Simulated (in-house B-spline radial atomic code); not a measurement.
# Ag⁴⁺: excited configurations

How much energy does it take to promote electrons of Ag⁴⁺ to other shells? Each configuration is solved by itself and compared with the reference.

The numbers are computed with in-house B-spline radial atomic code version 1 (Dirac-Hartree-Fock, average of configuration, Fermi nucleus, basis-set limit), except any that are marked as measured or tabulated.

### Step 1. Starting point

- element: silver (Z = 47)
- charge: +4
- electrons: 43
- configuration: [Kr] 4d7
- Hamiltonian: Dirac-Coulomb
- nucleus: Fermi, rms radius 4.545 fm

Outer shells as boxes (Hund's rule):

[Kr] 4d7
```
[Kr] core
4d [↑↓][↑↓][↑ ][↑ ][↑ ]
```

The boxes draw the filling by Hund's rule, which heavy ions in jj coupling don't follow; these runs average over all states of the configuration.

Settings, as recorded:

```ini
Z = 47
electrons = 43.0
configuration = [Kr] 4d7
hamiltonian = dirac
method = hf
spin_polarised = False
nucleus = fermi
rms_radius = 4.5454
mass_number = 107
atomic_mass = 106.905091509
speed_of_light = 137.035999084
```

The reference is known from an earlier run: -5310.571896 hartree in all. Up to eight levels, counted from the top:

```
orbital  occupation  energy (eV)  <r> (bohr)
  3p3/2           4      -657.44      0.3689
  3d3/2           4      -456.62      0.3427
  3d5/2           6      -450.24      0.3462
  4s1/2           2      -172.64      0.9059
  4p1/2           2      -133.49      0.9632
  4p3/2           4      -127.93      0.9888
  4d3/2         2.8      -68.707       1.189
  4d5/2         4.2      -67.969       1.200
```

### Step 2. Run with [Ar] 3d9 4s2 4p6 4d7 4f1

Settings: those of step 1 with these lines changed.

```diff
@@ -2,3 +2,3 @@
 electrons = 43.0
-configuration = [Kr] 4d7
+configuration = [Ar] 3d9 4s2 4p6 4d7 4f1
 hamiltonian = dirac
```

The program writes no log. Results of the run, from its result record (rounded, main fields):

```text
{
  "status": "converged",
  "iterations": 10,
  "energy [hartree]": {"total": -5295.27422554, "kinetic": 5543.76697238, "nuclear": -12720.3524963, "coulomb": 2022.32540524, "exact_exchange": -141.014106838},
  "breit [hartree]": {"gaunt": 3.968192, "retardation": -0.4015301, "frequency_dependence": -0.03098518},
  "qed [hartree]": {"self_energy": 2.685643, "uehling": -0.3334987, "wichmann_kroll": 0.00616714},
  "recoil [hartree]": 0.01880164,
  "total_with_corrections [hartree]": -5289.36143589,
  "orbitals [hartree, bohr; first row names the columns]": [
    ["name", "occ", "eps", "<r>"],
    ["1s1/2", 2.0, -946.90704, 0.031103],
    ["2s1/2", 2.0, -145.78507, 0.13426],
    ["2p1/2", 2.0, -135.32394, 0.11415],
    ["2p3/2", 4.0, -128.84674, 0.11916],
    ["3s1/2", 2.0, -30.685695, 0.36363],
    ["3p1/2", 2.0, -26.469898, 0.35549],
    ["3p3/2", 4.0, -25.268603, 0.36572],
    ["3d3/2", 3.6, -18.04413, 0.33663],
    ["3d5/2", 5.4, -17.804358, 0.3399],
    ["4s1/2", 2.0, -6.8406587, 0.88462],
    ["4p1/2", 2.0, -5.3699025, 0.93454],
    ["4p3/2", 4.0, -5.1505225, 0.95859],
    ["4d3/2", 2.8, -2.8977982, 1.1218],
    ["4d5/2", 4.2, -2.8666298, 1.1322],
    ["4f5/2", 0.42857, -0.87862197, 2.7236],
    ["4f7/2", 0.57143, -0.87924952, 2.7214]
  ],
  "sum_r [bohr^k]": {"-1": 270.648, "1": 25.07552, "2": 29.617},
  "energy_minus_base [hartree]": 15.29767,
  "energy_minus_base_with_corrections [hartree]": 15.2924353
}
```

Run time: 2.1 s. Hardware: 1 thread, shared host.

energy_minus_base is the energy less that of the reference run.

### Step 3. [Ar] 3d10 4s2 4p5 4d7 7d1

Settings: those of step 2 with these lines changed.

```diff
@@ -2,3 +2,3 @@
 electrons = 43.0
-configuration = [Ar] 3d9 4s2 4p6 4d7 4f1
+configuration = [Ar] 3d10 4s2 4p5 4d7 7d1
 hamiltonian = dirac
```

Results of the run:

```text
{
  "status": "converged",
  "iterations": 10,
  "energy [hartree]": {"total": -5306.28320537, "kinetic": 5554.20140974, "nuclear": -12756.6105814, "coulomb": 2039.06479619, "exact_exchange": -142.938829865},
  "breit [hartree]": {"gaunt": 3.970758, "retardation": -0.4013263, "frequency_dependence": -0.03077783},
  "qed [hartree]": {"self_energy": 2.683817, "uehling": -0.3333374, "wichmann_kroll": 0.006164114},
  "recoil [hartree]": 0.01878593,
  "total_with_corrections [hartree]": -5300.36912184,
  "orbitals [hartree, bohr; first row names the columns]": [
    ["name", "occ", "eps", "<r>"],
    ["1s1/2", 2.0, -946.07931, 0.031102],
    ["2s1/2", 2.0, -144.89189, 0.13431],
    ["2p1/2", 2.0, -134.43161, 0.11421],
    ["2p3/2", 4.0, -127.95545, 0.11923],
    ["3s1/2", 2.0, -30.242039, 0.366],
    ["3p1/2", 2.0, -26.03032, 0.35876],
    ["3p3/2", 4.0, -24.849506, 0.36923],
    ["3d3/2", 4.0, -17.479979, 0.34243],
    ["3d5/2", 6.0, -17.245671, 0.34585],
    ["4s1/2", 2.0, -6.882955, 0.89739],
    ["4p1/2", 1.6667, -5.4978845, 0.94936],
    ["4p3/2", 3.3333, -5.2895076, 0.97344],
    ["4d3/2", 2.8, -3.0503393, 1.1455],
    ["4d5/2", 4.2, -3.0210627, 1.1556],
    ["7d3/2", 0.4, -0.40356267, 8.7809],
    ["7d5/2", 0.6, -0.40257386, 8.804]
  ],
  "sum_r [bohr^k]": {"-1": 271.4195, "1": 30.88485, "2": 107.31},
  "energy_minus_base [hartree]": 4.28869015,
  "energy_minus_base_with_corrections [hartree]": 4.28474939
}
```

Run time: 2.2 s. Hardware: 1 thread, shared host.

### Step 4. [Ar] 3d10 4s2 4p5 4d7 8p1

Settings: those of step 3 with these lines changed.

```diff
@@ -2,3 +2,3 @@
 electrons = 43.0
-configuration = [Ar] 3d10 4s2 4p5 4d7 7d1
+configuration = [Ar] 3d10 4s2 4p5 4d7 8p1
 hamiltonian = dirac
```

Results of the run:

```text
{
  "status": "converged",
  "iterations": 10,
  "energy [hartree]": {"total": -5306.22726181, "kinetic": 5554.14964239, "nuclear": -12755.4264235, "coulomb": 2037.98572052, "exact_exchange": -142.936201223},
  "breit [hartree]": {"gaunt": 3.970834, "retardation": -0.4013377, "frequency_dependence": -0.03077983},
  "qed [hartree]": {"self_energy": 2.683823, "uehling": -0.3333377, "wichmann_kroll": 0.006164121},
  "recoil [hartree]": 0.01878566,
  "total_with_corrections [hartree]": -5300.31311005,
  "orbitals [hartree, bohr; first row names the columns]": [
    ["name", "occ", "eps", "<r>"],
    ["1s1/2", 2.0, -946.10485, 0.031102],
    ["2s1/2", 2.0, -144.91824, 0.13431],
    ["2p1/2", 2.0, -134.45791, 0.11421],
    ["2p3/2", 4.0, -127.98177, 0.11923],
    ["3s1/2", 2.0, -30.268112, 0.366],
    ["3p1/2", 2.0, -26.056447, 0.35875],
    ["3p3/2", 4.0, -24.875615, 0.36923],
    ["3d3/2", 4.0, -17.505947, 0.34243],
    ["3d5/2", 6.0, -17.271633, 0.34584],
    ["4s1/2", 2.0, -6.9081139, 0.89733],
    ["4p1/2", 1.6667, -5.5229293, 0.94925],
    ["4p3/2", 3.3333, -5.3145165, 0.97331],
    ["4d3/2", 2.8, -3.0747703, 1.1455],
    ["4d5/2", 4.2, -3.045475, 1.1556],
    ["8p1/2", 0.33333, -0.34910767, 10.606],
    ["8p3/2", 0.66667, -0.34597011, 10.704]
  ],
  "sum_r [bohr^k]": {"-1": 271.3943, "1": 32.76054, "2": 147.6412},
  "energy_minus_base [hartree]": 4.34463371,
  "energy_minus_base_with_corrections [hartree]": 4.34076117
}
```

It took 2.2 s on 1 thread, shared host.

### Step 5. Configuration [Ar] 3d9 4s2 4p6 4d7 8f1

Settings: those of step 4 with these lines changed.

```diff
@@ -2,3 +2,3 @@
 electrons = 43.0
-configuration = [Ar] 3d10 4s2 4p5 4d7 8p1
+configuration = [Ar] 3d9 4s2 4p6 4d7 8f1
 hamiltonian = dirac
```

Results of the run:

```text
{
  "status": "converged",
  "iterations": 10,
  "energy [hartree]": {"total": -5294.61270093, "kinetic": 5543.11069113, "nuclear": -12705.7052341, "coulomb": 2008.95582581, "exact_exchange": -140.973983802},
  "breit [hartree]": {"gaunt": 3.968421, "retardation": -0.4015646, "frequency_dependence": -0.03098634},
  "qed [hartree]": {"self_energy": 2.685648, "uehling": -0.3334989, "wichmann_kroll": 0.006167143},
  "recoil [hartree]": 0.01880082,
  "total_with_corrections [hartree]": -5288.69971299,
  "orbitals [hartree, bohr; first row names the columns]": [
    ["name", "occ", "eps", "<r>"],
    ["1s1/2", 2.0, -947.21885, 0.031103],
    ["2s1/2", 2.0, -146.09895, 0.13426],
    ["2p1/2", 2.0, -135.63738, 0.11415],
    ["2p3/2", 4.0, -129.16032, 0.11916],
    ["3s1/2", 2.0, -31.005394, 0.36365],
    ["3p1/2", 2.0, -26.789373, 0.35551],
    ["3p3/2", 4.0, -25.588277, 0.36574],
    ["3d3/2", 3.6, -18.363053, 0.33665],
    ["3d5/2", 5.4, -18.123363, 0.33992],
    ["4s1/2", 2.0, -7.1634373, 0.88397],
    ["4p1/2", 2.0, -5.6912716, 0.9333],
    ["4p3/2", 4.0, -5.471468, 0.95714],
    ["4d3/2", 2.8, -3.2121558, 1.115],
    ["4d5/2", 4.2, -3.1806928, 1.1251],
    ["8f5/2", 0.42857, -0.21518216, 16.097],
    ["8f7/2", 0.57143, -0.21515511, 16.101]
  ],
  "sum_r [bohr^k]": {"-1": 270.3364, "1": 38.39401, "2": 315.1007},
  "energy_minus_base [hartree]": 15.9591946,
  "energy_minus_base_with_corrections [hartree]": 15.9541582
}
```

Wall time 2.6 s (1 thread, shared host).

### Step 6. Run with [Kr] 4d6 7d1

Settings: those of step 5 with these lines changed.

```diff
@@ -2,3 +2,3 @@
 electrons = 43.0
-configuration = [Ar] 3d9 4s2 4p6 4d7 8f1
+configuration = [Kr] 4d6 7d1
 hamiltonian = dirac
```

Results of the run:

```text
{
  "status": "converged",
  "iterations": 10,
  "energy [hartree]": {"total": -5308.51586831, "kinetic": 5556.64120248, "nuclear": -12764.7235662, "coulomb": 2043.20916681, "exact_exchange": -143.642671446},
  "breit [hartree]": {"gaunt": 3.975908, "retardation": -0.402141, "frequency_dependence": -0.03088598},
  "qed [hartree]": {"self_energy": 2.68394, "uehling": -0.333327, "wichmann_kroll": 0.006163957},
  "recoil [hartree]": 0.01878793,
  "total_with_corrections [hartree]": -5302.59742285,
  "orbitals [hartree, bohr; first row names the columns]": [
    ["name", "occ", "eps", "<r>"],
    ["1s1/2", 2.0, -945.92122, 0.031102],
    ["2s1/2", 2.0, -144.78179, 0.13432],
    ["2p1/2", 2.0, -134.31782, 0.11421],
    ["2p3/2", 4.0, -127.84291, 0.11923],
    ["3s1/2", 2.0, -30.146248, 0.36604],
    ["3p1/2", 2.0, -25.938525, 0.35836],
    ["3p3/2", 4.0, -24.757822, 0.3688],
    ["3d3/2", 4.0, -17.37655, 0.34262],
    ["3d5/2", 6.0, -17.142284, 0.34603],
    ["4s1/2", 2.0, -6.8827027, 0.89922],
    ["4p1/2", 2.0, -5.4242781, 0.95279],
    ["4p3/2", 4.0, -5.2157704, 0.97724],
    ["4d3/2", 2.4, -3.0331736, 1.1503],
    ["4d5/2", 3.6, -3.0046574, 1.1606],
    ["7d3/2", 0.4, -0.40250551, 8.8055],
    ["7d5/2", 0.6, -0.40150944, 8.8289]
  ],
  "sum_r [bohr^k]": {"-1": 271.5921, "1": 30.77815, "2": 107.4488},
  "energy_minus_base [hartree]": 2.05602721,
  "energy_minus_base_with_corrections [hartree]": 2.05644837
}
```

Wall time 2 s (1 thread, shared host).

### Step 7. [Kr] 4d6 7f1

Settings: those of step 6 with these lines changed.

```diff
@@ -2,3 +2,3 @@
 electrons = 43.0
-configuration = [Kr] 4d6 7d1
+configuration = [Kr] 4d6 7f1
 hamiltonian = dirac
```

Results of the run:

```text
{
  "status": "converged",
  "iterations": 10,
  "energy [hartree]": {"total": -5308.39529756, "kinetic": 5556.52012848, "nuclear": -12763.4216579, "coulomb": 2042.14963726, "exact_exchange": -143.643405383},
  "breit [hartree]": {"gaunt": 3.975836, "retardation": -0.4021291, "frequency_dependence": -0.03088607},
  "qed [hartree]": {"self_energy": 2.683943, "uehling": -0.3333274, "wichmann_kroll": 0.006163965},
  "recoil [hartree]": 0.01878735,
  "total_with_corrections [hartree]": -5302.47690975,
  "orbitals [hartree, bohr; first row names the columns]": [
    ["name", "occ", "eps", "<r>"],
    ["1s1/2", 2.0, -945.949, 0.031102],
    ["2s1/2", 2.0, -144.80909, 0.13432],
    ["2p1/2", 2.0, -134.34524, 0.11421],
    ["2p3/2", 4.0, -127.87029, 0.11923],
    ["3s1/2", 2.0, -30.171402, 0.36603],
    ["3p1/2", 2.0, -25.963752, 0.35835],
    ["3p3/2", 4.0, -24.782974, 0.36879],
    ["3d3/2", 4.0, -17.40191, 0.34261],
    ["3d5/2", 6.0, -17.167617, 0.34602],
    ["4s1/2", 2.0, -6.9059278, 0.89928],
    ["4p1/2", 2.0, -5.4476432, 0.95292],
    ["4p3/2", 4.0, -5.2391759, 0.9774],
    ["4d3/2", 2.4, -3.0571883, 1.151],
    ["4d5/2", 3.6, -3.0286851, 1.1613],
    ["7f5/2", 0.42857, -0.28136898, 11.978],
    ["7f7/2", 0.57143, -0.28136943, 11.98]
  ],
  "sum_r [bohr^k]": {"-1": 271.5644, "1": 33.94242, "2": 184.4944},
  "energy_minus_base [hartree]": 2.17659796,
  "energy_minus_base_with_corrections [hartree]": 2.17696147
}
```

It took 2.5 s on 1 thread, shared host.

### Step 8. Configuration [Ar] 3d9 4s2 4p6 4d7 5d1

Settings: those of step 7 with these lines changed.

```diff
@@ -2,3 +2,3 @@
 electrons = 43.0
-configuration = [Kr] 4d6 7f1
+configuration = [Ar] 3d9 4s2 4p6 4d7 5d1
 hamiltonian = dirac
```

Results of the run:

```text
{
  "status": "converged",
  "iterations": 10,
  "energy [hartree]": {"total": -5295.42116285, "kinetic": 5543.91533458, "nuclear": -12718.2749602, "coulomb": 2019.94118146, "exact_exchange": -141.002718654},
  "breit [hartree]": {"gaunt": 3.968518, "retardation": -0.4015851, "frequency_dependence": -0.03098466},
  "qed [hartree]": {"self_energy": 2.685623, "uehling": -0.3334963, "wichmann_kroll": 0.006167096},
  "recoil [hartree]": 0.01880383,
  "total_with_corrections [hartree]": -5289.50811639,
  "orbitals [hartree, bohr; first row names the columns]": [
    ["name", "occ", "eps", "<r>"],
    ["1s1/2", 2.0, -946.95078, 0.031103],
    ["2s1/2", 2.0, -145.83098, 0.13426],
    ["2p1/2", 2.0, -135.36928, 0.11415],
    ["2p3/2", 4.0, -128.89227, 0.11916],
    ["3s1/2", 2.0, -30.74174, 0.36367],
    ["3p1/2", 2.0, -26.525605, 0.35554],
    ["3p3/2", 4.0, -25.324679, 0.36577],
    ["3d3/2", 3.6, -18.099193, 0.33668],
    ["3d5/2", 5.4, -17.859558, 0.33994],
    ["4s1/2", 2.0, -6.9082994, 0.88437],
    ["4p1/2", 2.0, -5.437076, 0.93385],
    ["4p3/2", 4.0, -5.2175715, 0.95775],
    ["4d3/2", 2.8, -2.9608597, 1.1164],
    ["4d5/2", 4.2, -2.9295502, 1.1266],
    ["5d3/2", 0.4, -1.0262862, 3.2023],
    ["5d5/2", 0.6, -1.0222479, 3.2176]
  ],
  "sum_r [bohr^k]": {"-1": 270.6038, "1": 25.52127, "2": 32.16477},
  "energy_minus_base [hartree]": 15.1507327,
  "energy_minus_base_with_corrections [hartree]": 15.1457548
}
```

Wall time 1.8 s (1 thread, shared host).

### Step 9. Run with [Kr] 4d6 6g1

Settings: those of step 8 with these lines changed.

```diff
@@ -2,3 +2,3 @@
 electrons = 43.0
-configuration = [Ar] 3d9 4s2 4p6 4d7 5d1
+configuration = [Kr] 4d6 6g1
 hamiltonian = dirac
```

Results of the run:

```text
{
  "status": "converged",
  "iterations": 10,
  "energy [hartree]": {"total": -5308.46209191, "kinetic": 5556.58876937, "nuclear": -12764.3163574, "coulomb": 2042.90098315, "exact_exchange": -143.63548704},
  "breit [hartree]": {"gaunt": 3.975892, "retardation": -0.402137, "frequency_dependence": -0.03088649},
  "qed [hartree]": {"self_energy": 2.683947, "uehling": -0.3333278, "wichmann_kroll": 0.006163971},
  "recoil [hartree]": 0.01878802,
  "total_with_corrections [hartree]": -5302.54365159,
  "orbitals [hartree, bohr; first row names the columns]": [
    ["name", "occ", "eps", "<r>"],
    ["1s1/2", 2.0, -945.93007, 0.031102],
    ["2s1/2", 2.0, -144.79072, 0.13432],
    ["2p1/2", 2.0, -134.32676, 0.11421],
    ["2p3/2", 4.0, -127.85184, 0.11923],
    ["3s1/2", 2.0, -30.154244, 0.36603],
    ["3p1/2", 2.0, -25.946539, 0.35835],
    ["3p3/2", 4.0, -24.765794, 0.36879],
    ["3d3/2", 4.0, -17.384551, 0.34261],
    ["3d5/2", 6.0, -17.150272, 0.34602],
    ["4s1/2", 2.0, -6.888298, 0.89907],
    ["4p1/2", 2.0, -5.4295519, 0.95258],
    ["4p3/2", 4.0, -5.2209405, 0.97701],
    ["4d3/2", 2.4, -3.0374646, 1.1498],
    ["4d5/2", 3.6, -3.0089023, 1.1601],
    ["6g7/2", 0.44444, -0.34809964, 8.7558],
    ["6g9/2", 0.55556, -0.34810662, 8.7555]
  ],
  "sum_r [bohr^k]": {"-1": 271.5834, "1": 30.70938, "2": 106.6708},
  "energy_minus_base [hartree]": 2.10980361,
  "energy_minus_base_with_corrections [hartree]": 2.11021964
}
```

Wall time 2.1 s (1 thread, shared host).

### Step 10. Energies above the reference

| net move | configuration | energy above the reference (eV) | with Breit, QED, recoil (eV) | largest <r> (bohr) |
| --- | --- | --- | --- | --- |
| 4d → 7d | [Kr] 4d6 7d1 | 55.947 | 55.959 | 8.83 |
| 4d → 6g | [Kr] 4d6 6g1 | 57.411 | 57.422 | 8.76 |
| 4d → 7f | [Kr] 4d6 7f1 | 59.228 | 59.238 | 12.0 |
| 4p → 7d | [Ar] 3d10 4s2 4p5 4d7 7d1 | 116.70 | 116.59 | 8.80 |
| 4p → 8p | [Ar] 3d10 4s2 4p5 4d7 8p1 | 118.22 | 118.12 | 10.7 |
| 3d → 5d | [Ar] 3d9 4s2 4p6 4d7 5d1 | 412.27 | 412.14 | 3.22 |
| 3d → 4f | [Ar] 3d9 4s2 4p6 4d7 4f1 | 416.27 | 416.13 | 2.72 |
| 3d → 8f | [Ar] 3d9 4s2 4p6 4d7 8f1 | 434.27 | 434.13 | 16.1 |

Quantum defects of the promoted electron, δ = n − ζ/√(−2ε) with ζ = 5 and ε its orbital energy in hartree:

| promotion | δ |
| --- | --- |
| 4d → 7d | 1.423 |
| 4d → 6g | 0.008 |
| 4d → 7f | 0.335 |
| 4p → 7d | 1.430 |
| 4p → 8p | 1.998 |
| 3d → 5d | 1.506 |
| 3d → 8f | 0.378 |

**Reading.** At the bottom stands 4d → 7d (55.947 eV), at the top 3d → 8f (434.27 eV). 5 of them lie more than 2 % above the ionisation threshold that Koopmans' theorem gives (67.969 eV), where such states can decay by emitting an electron. Of those tabulated, the defect is largest for 8p (2.00) and least for 6g (0.01): low angular momentum penetrates the core, high angular momentum stays outside it. Two partly filled shells share a symmetry and can mix in the average, which may lower the energy, for: 4d → 7d; 4p → 7d; 4p → 8p; 3d → 5d; 3d → 4f; 3d → 8f. These are averages over configurations, without correlation, not spectroscopic levels.
